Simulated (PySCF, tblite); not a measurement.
# C₄H₉BrSi₃: geometry, infrared bands and NMR shifts

Aim: predict the infrared bands and NMR shifts of C₄H₉BrSi₃ (`C#C[C@@H]1C[SiH2][SiH2][Si@H]1Br`).

Programs: tblite 0.8.0 and PySCF 2.14.0, with density-fitted response routines of our own. Each step states its level of theory. These are calculated values for one molecule in the gas phase, unless marked as measured. Atoms are numbered from 0 throughout.

## Step 1: The starting structure

17 atoms, charge 0, multiplicity 1; geometry from: force field or distance geometry start.

Bonds of the start (Å): C0–C1 1.21, C1–C2 1.47, C2–C3 1.56, C3–Si4 1.88, Si4–Si5 2.34, Si5–Si6 2.34, Si6–Br7 2.22, Si6–C2 1.93, C0–H8 1.06, C2–H9 1.10, C3–H10 1.10, C3–H11 1.11, Si4–H12 1.48, Si4–H13 1.48, Si5–H14 1.49, Si5–H15 1.48, Si6–H16 1.49.

## Step 2: Relaxing the molecule with GFN2-xTB

Job settings and geometry (Å):

```
{"job": {"kind": "relax", "xc": "GFN2-xTB", "basis": "xTB"}, "charge": 0, "multiplicity": 1}
C      2.965500    -0.681600     0.102100
C      1.834800    -0.562900     0.520200
C      0.470700    -0.449100     1.063200
C     -0.518300    -1.352000     0.271300
Si    -0.982000    -0.701200    -1.427800
Si    -0.996500     1.613100    -1.082000
Si    -0.138400     1.378000     1.077800
Br    -1.781300     1.561900     2.563100
H      3.954100    -0.785800    -0.272400
H      0.479900    -0.789100     2.107100
H     -0.108600    -2.372500     0.174400
H     -1.454400    -1.460800     0.851700
H      0.057200    -1.055100    -2.421900
H     -2.307500    -1.208000    -1.863100
H     -2.367300     2.203500    -1.096900
H     -0.055400     2.321000    -1.985100
H      0.940700     2.352600     1.408300
```

Started as:

```
OMP_NUM_THREADS=1 python probes_run.py task.json out
```

One launch serves the whole session: the jobs run in the order shown.

Output:

```text
step      E/eV     max force
  0    -608.44358    1.330
  1    -608.50609    1.939
  2    -608.53435    1.989
  3    -608.57948    0.496
  4    -608.59851    0.586
  5    -608.62050    0.654
  6    -608.63523    0.413
  7    -608.65048    0.272
  8    -608.66174    0.409
  9    -608.67098    0.367
 10    -608.67847    0.233
 11    -608.68423    0.161
 12    -608.68834    0.146
 13    -608.69137    0.136
 14    -608.69368    0.144
 15    -608.69561    0.107
 16    -608.69704    0.090
 17    -608.69781    0.066
 18    -608.69824    0.059
 19    -608.69861    0.048
 20    -608.69901    0.060
 21    -608.69946    0.064
 22    -608.69994    0.076
 23    -608.70046    0.069
 24    -608.70098    0.058
 25    -608.70148    0.058
 26    -608.70198    0.053
 27    -608.70251    0.061
 28    -608.70311    0.061
 29    -608.70370    0.071
 30    -608.70425    0.072
 31    -608.70482    0.063
 32    -608.70552    0.071
 33    -608.70637    0.093
 34    -608.70718    0.074
 35    -608.70779    0.060
 36    -608.70824    0.048
 37    -608.70863    0.045
 38    -608.70901    0.052
 39    -608.70936    0.063
 40    -608.70971    0.058
 41    -608.71010    0.065
 42    -608.71050    0.056
 43    -608.71084    0.048
 44    -608.71108    0.042
 45    -608.71128    0.037
 46    -608.71146    0.041
 47    -608.71166    0.046
 48    -608.71187    0.058
 49    -608.71210    0.059
 50    -608.71235    0.046
 51    -608.71255    0.033
 52    -608.71266    0.024
 53    -608.71274    0.025
 54    -608.71282    0.024
 55    -608.71296    0.033
 56    -608.71313    0.034
 57    -608.71328    0.027
 58    -608.71337    0.024
 59    -608.71344    0.021
 60    -608.71353    0.025
 61    -608.71366    0.035
 62    -608.71381    0.035
 63    -608.71393    0.025
 64    -608.71399    0.020
 65    -608.71403    0.018
 66    -608.71408    0.017
 67    -608.71412    0.016
 68    -608.71415    0.013
 69    -608.71417    0.013
 70    -608.71419    0.013
 71    -608.71422    0.017
 72    -608.71426    0.017
 73    -608.71430    0.013
 74    -608.71432    0.011
 75    -608.71434    0.013
 76    -608.71438    0.016
 77    -608.71443    0.028
 78    -608.71450    0.029
 79    -608.71456    0.023
 80    -608.71459    0.014
 81    -608.71461    0.013
 82    -608.71464    0.021
 83    -608.71468    0.022
 84    -608.71473    0.023
 85    -608.71475    0.012
 86    -608.71477    0.011
 87    -608.71479    0.019
 88    -608.71483    0.024
 89    -608.71488    0.028
 90    -608.71493    0.018
 91    -608.71496    0.011
 92    -608.71498    0.012
 93    -608.71500    0.014
 94    -608.71503    0.016
 95    -608.71504    0.009
```

The steps of the relaxation: (not every step is listed)

```
step  energy from step 0 (eV)  largest force (eV/Å)
   0                   0.0000                1.3296
   1                  -0.0625                1.9394
   2                  -0.0908                1.9890
   3                  -0.1359                0.4962
   4                  -0.1549                0.5855
   5                  -0.1769                0.6538
   6                  -0.1916                0.4134
   7                  -0.2069                0.2715
   8                  -0.2182                0.4085
  16                  -0.2535                0.0901
  24                  -0.2574                0.0576
  32                  -0.2619                0.0707
  40                  -0.2661                0.0581
  48                  -0.2683                0.0583
  56                  -0.2695                0.0345
  64                  -0.2704                0.0202
  72                  -0.2707                0.0170
  80                  -0.2710                0.0136
  88                  -0.2713                0.0236
  90                  -0.2713                0.0185
  91                  -0.2714                0.0107
  92                  -0.2714                0.0117
  93                  -0.2714                0.0144
  94                  -0.2714                0.0158
  95                  -0.2715                0.0091
```

Distances of close pairs at the start and the end, largest changes first:

```
   bond  before (Å)  after (Å)  change (Å)
 C3–Si4       1.878      1.919      +0.042
Si6–Br7       2.222      2.260      +0.037
  C1–C2       1.473      1.442      -0.031
Si6–H16       1.491      1.462      -0.029
Si5–H14       1.493      1.468      -0.025
Si4–H13       1.484      1.467      -0.018
Si5–H15       1.484      1.467      -0.017
  C2–C3       1.556      1.539      -0.017
```

The end geometry stands in the next job.

## Step 3: Infrared spectrum with GFN2-xTB

Job settings and geometry (Å):

```
{"job": {"kind": "ir", "xc": "GFN2-xTB", "basis": "xTB"}, "charge": 0, "multiplicity": 1}
C      2.796672    -0.560140    -0.093613
C      1.734162    -0.521328     0.457886
C      0.436003    -0.439541     1.079942
C     -0.573815    -1.327536     0.332159
Si    -0.911879    -0.748669    -1.466218
Si    -0.895239     1.557521    -1.121718
Si    -0.108471     1.415410     1.065587
Br    -1.791959     1.520734     2.569147
H      3.736515    -0.623610    -0.554383
H      0.533005    -0.799631     2.111793
H     -0.211367    -2.358161     0.335254
H     -1.512116    -1.332235     0.895316
H      0.162503    -1.223593    -2.345206
H     -2.166351    -1.361336    -1.916043
H     -2.182500     2.259830    -1.179438
H      0.026182     2.360527    -1.932878
H      0.921655     2.193789     1.752502
```

Output:

```text
mode    cm-1     km/mol
  1      37.3      2.92
  2      70.3      1.85
  3      91.2      2.10
  4      92.0      5.25
  5     134.3      1.84
  6     208.1      1.24
  7     237.7      2.78
  8     290.8      5.22
  9     325.8     28.56
 10     334.9     18.27
 11     391.7     11.29
 12     415.4      8.30
 13     429.6     17.36
 14     460.7     13.94
 15     480.3      3.71
 16     493.9      1.58
 17     529.5    267.11
 18     545.4    290.54
 19     583.4     15.46
 20     619.6     71.78
 21     634.0    149.45
 22     666.6     13.99
 23     675.0    223.88
 24     691.0    186.10
 25     728.3      9.99
 26     783.9     50.97
 27     788.3    301.02
 28     814.5    174.16
 29     956.8      7.03
 30    1067.1      7.49
 31    1105.0      9.27
 32    1170.9      3.88
 33    1221.5     19.91
 34    1290.4      2.21
 35    1483.2      3.12
 36    2198.5     52.04
 37    2206.9    159.56
 38    2221.3    616.29
 39    2223.6    199.24
 40    2248.0    346.37
 41    2279.7     40.08
 42    2893.5     46.58
 43    2942.3     54.51
 44    2967.4     21.36
 45    3398.2      2.38
```

Which atoms move in the most intense modes:

```
cm⁻¹  km/mol                                   atoms
 530   267.1            H12 28 %, H16 28 %, H15 19 %
 545   290.5  H13 27 %, H15 13 %, H14 13 %, H12 11 %
 675   223.9                       H16 64 %, H8 11 %
 691   186.1             H16 23 %, C3 16 %, Si4 15 %
 788   301.0  H13 23 %, H12 17 %, H14 12 %, H15 11 %
2221   616.3            H12 49 %, H13 22 %, H14 15 %
2224   199.2                      H13 63 %, H12 31 %
2248   346.4                                H16 95 %
```

## Step 4: Shielding tensors: PBE0/pcSseg-1

Same as in step 3 but for these lines:

```diff
@@ -1,2 +1,2 @@
-{"job": {"kind": "ir", "xc": "GFN2-xTB", "basis": "xTB"}, "charge": 0, "multiplicity": 1}
+{"job": {"kind": "nmr", "xc": "PBE0", "basis": "pcSseg-1"}, "charge": 0, "multiplicity": 1}
 C      2.796672    -0.560140    -0.093613
```

Level: GIAO PBE0/pcSseg-1 NMR shielding, non-relativistic, gas phase.

Output:

```text
coarse grid: 69536 points
cycle   1  E = -3599.2242636445  dE = -4.286e-01  |g| = 7.815e-01  |ddm| = 4.160e+00
cycle   2  E = -3599.2264942694  dE = -2.231e-03  |g| = 5.023e-01  |ddm| = 1.041e+00
cycle   3  E = -3599.2721851322  dE = -4.569e-02  |g| = 1.522e-01  |ddm| = 6.762e-01
cycle   4  E = -3599.2785297586  dE = -6.345e-03  |g| = 3.217e-02  |ddm| = 2.000e-01
cycle   5  E = -3599.2787056605  dE = -1.759e-04  |g| = 8.366e-03  |ddm| = 3.518e-02
cycle   6  E = -3599.2787214241  dE = -1.576e-05  |g| = 3.352e-03  |ddm| = 1.212e-02
cycle   7  E = -3599.2787236155  dE = -2.191e-06  |g| = 1.514e-03  |ddm| = 3.645e-03
final grid: 142032 points
cycle   8  E = -3599.2787210541  dE =  1.985e-06  |g| = 3.199e-03  |ddm| = 4.659e-03
cycle   9  E = -3599.2787106833  dE =  1.037e-05  |g| = 7.131e-03  |ddm| = 8.425e-03
cycle  10  E = -3599.2787236845  dE = -1.300e-05  |g| = 3.246e-04  |ddm| = 5.678e-03
cycle  11  E = -3599.2787237126  dE = -2.816e-08  |g| = 2.490e-05  |ddm| = 4.579e-04
cycle  12  E = -3599.2787237127  dE = -1.328e-10  |g| = 7.939e-06  |ddm| = 3.765e-05
converged SCF energy = -3599.2787237127

GIAO shielding tensors (ppm)
atom      isotropic    diamagn.    paramagn.     s11        s22        s33       span
  0 C      106.162     259.540    -153.378     34.284     43.833    240.369    206.085
  1 C       98.404     264.238    -165.834     -6.776      6.519    295.469    302.245
  2 C      163.255     249.640     -86.386    154.863    161.698    173.203     18.340
  3 C      173.055     251.097     -78.042    158.937    167.854    192.374     33.436
  4 Si     418.882     879.206    -460.324    382.414    406.609    467.622     85.208
  5 Si     468.956     880.075    -411.119    444.880    466.154    495.835     50.956
  6 Si     338.154     877.073    -538.919    303.942    343.056    367.463     63.520
  7 Br    2667.017    3125.164    -458.147   2416.316   2708.725   2876.009    459.693
  8 H       30.019      34.990      -4.971     24.606     24.791     40.660     16.054
  9 H       28.815      28.605       0.210     24.238     27.267     34.940     10.702
 10 H       29.912      29.844       0.068     24.433     27.528     37.774     13.341
 11 H       30.455      31.023      -0.568     24.847     29.329     37.190     12.343
 12 H       27.436      28.929      -1.493     23.417     25.413     33.478     10.062
 13 H       27.569      28.420      -0.851     23.998     24.598     34.112     10.114
 14 H       28.395      28.432      -0.037     24.054     26.312     34.819     10.766
 15 H       28.193      28.601      -0.408     24.445     24.937     35.197     10.751
 16 H       25.846      27.679      -1.833     20.765     25.062     31.711     10.947
```

Run time: 80 s. Hardware: 1 thread of Intel Xeon at 2.70GHz, shared host; peak memory 0.96 GiB.

Shifts follow as δ = σ(reference) − σ, with reference shieldings (ppm) from runs at the same level and on the same kind of geometry: ¹H TMS 31.72, ¹³C TMS 186.9, ²⁹Si TMS 349.2, ⁷⁹Br HBr 2622. The references are single molecules in the gas phase.

```
atoms                                                      environment  σ (ppm)  δ (ppm)  δ scaled to CDCl3
   C1                                                    alkyne carbon     98.4     88.5               84.5
   C0                                           terminal alkyne carbon    106.2     80.8               76.9
   C2                                  propargylic sp3 CH bonded to Si    163.3     23.7               21.2
   C3                                             sp3 CH2 bonded to Si    173.1     13.9               11.6
  H16  hydrogen on a silicon bonded to C, Br, Si, in a 5-membered ring    25.85     5.87                  –
  H12      hydrogen on a silicon bonded to C, Si, in a 5-membered ring    27.44     4.28                  –
  H13      hydrogen on a silicon bonded to C, Si, in a 5-membered ring    27.57     4.15                  –
  H15       hydrogen on a silicon bonded to 2 Si, in a 5-membered ring    28.19     3.52                  –
  H14       hydrogen on a silicon bonded to 2 Si, in a 5-membered ring    28.39     3.32                  –
   H9                    hydrogen on a propargylic sp3 CH bonded to Si    28.81     2.90               2.84
  H10                              hydrogen on an sp3 CH2 bonded to Si    29.91     1.81               1.81
   H8                             hydrogen on a terminal alkyne carbon    30.02     1.70               1.71
  H11                              hydrogen on an sp3 CH2 bonded to Si    30.46     1.26               1.29
  Si6             silicon bonded to C, Br, Si, H, in a 5-membered ring    338.2     11.0                  –
  Si4               silicon bonded to C, Si, 2 H, in a 5-membered ring    418.9    -69.7                  –
  Si5                silicon bonded to 2 Si, 2 H, in a 5-membered ring    469.0   -119.8                  –
  Br7                                             bromine bonded to Si     2667      -45                  –
```

The scaled column applies a straight-line fit of computed shieldings to shifts measured in CDCl3, with any fitted terms for Cl, Br or S neighbours (root-mean-square error 0.16 ppm for H, 1.9 ppm for C).

Charges from the same density, by scheme (e):

```
atoms  Mulliken    IAO  Hirshfeld  ESP fit
   C0     -0.39  -0.26      -0.12    -0.48
   C1      0.27  -0.04      -0.04     0.10
   C2     -0.52  -0.37      -0.10    -0.20
   C3     -0.45  -0.51      -0.15    -0.23
  Si4      0.37   0.47       0.25     0.18
  Si5      0.02   0.14       0.15     0.18
  Si6      0.62   0.58       0.26     0.13
  Br7     -0.38  -0.28      -0.13    -0.17
```

Mayer bond orders: C0–C1 2.51, C1–C2 0.99, C2–C3 1.03, C3–Si4 0.90, Si4–Si5 0.88, Si5–Si6 0.86, Si6–Br7 0.87, Si6–C2 0.82.

Ring of atoms C2, C3, Si4, Si5, Si6: NICS(0) -4.2, NICS(1) -3.6, NICS(1)zz -2.1 ppm (means of both faces).

## Step 5: Results

```
                                 quantity                                                     value
strongest single infrared mode (GFN2-xTB)                                     2221 cm⁻¹, 616 km/mol
             zero-point energy (GFN2-xTB)                                             66.4 kcal/mol
   ¹³C shifts against TMS (PBE0/pcSseg-1)                                88.5, 80.8, 23.7, 13.9 ppm
    ¹H shifts against TMS (PBE0/pcSseg-1)  5.87, 4.28, 4.15, 3.52, 3.32, 2.90, 1.81, 1.70, 1.26 ppm
  ²⁹Si shifts against TMS (PBE0/pcSseg-1)                                   11.0, -69.7, -119.8 ppm
  ⁷⁹Br shifts against HBr (PBE0/pcSseg-1)                                                   -45 ppm
```

The optimisation took 95 steps and gained 0.271 eV; among the close pairs (by a distance rule), C3–Si4 changed most, from 1.878 to 1.919 Å. All 45 modes are real, so the xTB geometry is a minimum. Unscaled tight-binding wavenumbers are off by several per cent, some by more. Its intensities can rank the bands wrongly. At PBE0/pcSseg-1: Shielding is most anisotropic at Br7 (span 460 ppm, paramagnetic term -458 ppm). Spin-orbit coupling is left out, which matters for shieldings and couplings at and beside the heavy atoms.
